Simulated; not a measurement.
# FeAgO2: the cost of one run

Method: DFT PBE, scalar-relativistic, plane waves, PAW.

## (1) The system as given

The structure is monoclinic, space group C2/m (No. 12). Conventional cell: a = 5.382 Å, b = 3.018 Å, c = 6.488 Å, α = 90.00°, β = 106.11°, γ = 90.00°. Fe (site symmetry 2/m) is surrounded by 6 O at 2.02 to 2.08 Å. Ag (site symmetry 2/m) has 2 O at 2.10 Å as nearest neighbours. Around O (site symmetry m) lie 3 Fe at 2.02 to 2.08 Å and 1 Ag at 2.10 Å.

Cell or atoms stand a little off a more symmetric structure (R-3m at a tolerance of 0.3 Å), so results at this geometry aren't those of that ideal crystal.

Structure file:

```cif
data_structure
_symmetry_space_group_name_H-M 'C2/m'
_symmetry_Int_Tables_number 12
_cell_length_a 5.3818
_cell_length_b 3.0181
_cell_length_c 6.4881
_cell_angle_alpha 90.000
_cell_angle_beta 106.113
_cell_angle_gamma 90.000
_cell_volume 101.25
loop_
_atom_site_label
_atom_site_type_symbol
_atom_site_symmetry_multiplicity
_atom_site_Wyckoff_symbol
_atom_site_fract_x
_atom_site_fract_y
_atom_site_fract_z
_atom_site_occupancy
Fe1 Fe 2 d 0.00000 0.50000 0.50000 1
Ag1 Ag 2 a 0.00000 0.00000 0.00000 1
O1 O 4 i 0.10924 0.00000 0.33715 1
```

An earlier run at PBE left this cell at 12.656 Å³/atom and 0.00 GPa (6×8×4 mesh). The large moments point both ways and cancel.

## (2) Field gradients and densities at the nuclei

File input.yaml:

```yaml
crystal:
  lattice:
    - [-4.6607737966, -2.6908990061, -0.0028921838]
    - [1.5090684386, -2.6137832077, 0.0]
    - [1.5565582934, 0.8986793497, 6.2341794617]
  atoms:
    - { symbol: Fe, position: [0.5, 0.0, 1.5], spin: 3.92 }
    - { symbol: Ag, position: [0.0, 0.0, 0.0] }
    - { symbol: O, position: [0.1092356427, 0.0, 0.3371531046] }
    - { symbol: O, position: [0.8907643573, 0.0, 2.6628468954] }
    - { symbol: Fe, position: [1.0, 0.5, 1.5], spin: -3.92 }
    - { symbol: Ag, position: [0.5, 0.5, 0.0] }
    - { symbol: O, position: [0.6092377928, 0.5, 0.3371530316] }
    - { symbol: O, position: [1.3907622072, 0.5, 2.6628469684] }
basis:
  ecutwfc: 420
  ecutrho_ratio: 4
kpoints:
  mp_grid: { grid: [6, 8, 4] }
hamiltonian:
  xc: pbe
  pseudopotentials: { kind: paw, frozen_core: stored }
scf:
  occupations: { method: gaussian, width: 0.05 }
  lower_state_search: "off"
output:
  forces: true
  stress: true
  eigenvalues: true
  populations: true
  efg:
    contact_densities: true
    quadrupole_moments_barn: { Fe: 0.16, O: -0.02558 }
magnetization:
  spin_polarized: true
checkpoint:
  read: start.run
  write: ck
  compress: false
  write_wavefunctions: false
  write_every: 100000
```

It reads its starting density from start.run, saved by an earlier run on this cell.

Started as:

```
> dft run input.yaml --threads 2 --pin off --max-ram 5120MiB --backend cpu --events-out ev --progress --plain --runs-dir out
```

Q: Estimate wall time and peak memory on 2 threads of Intel Xeon at 2.70GHz, shared host.

About 26 s, with a peak of 0.86 GiB.
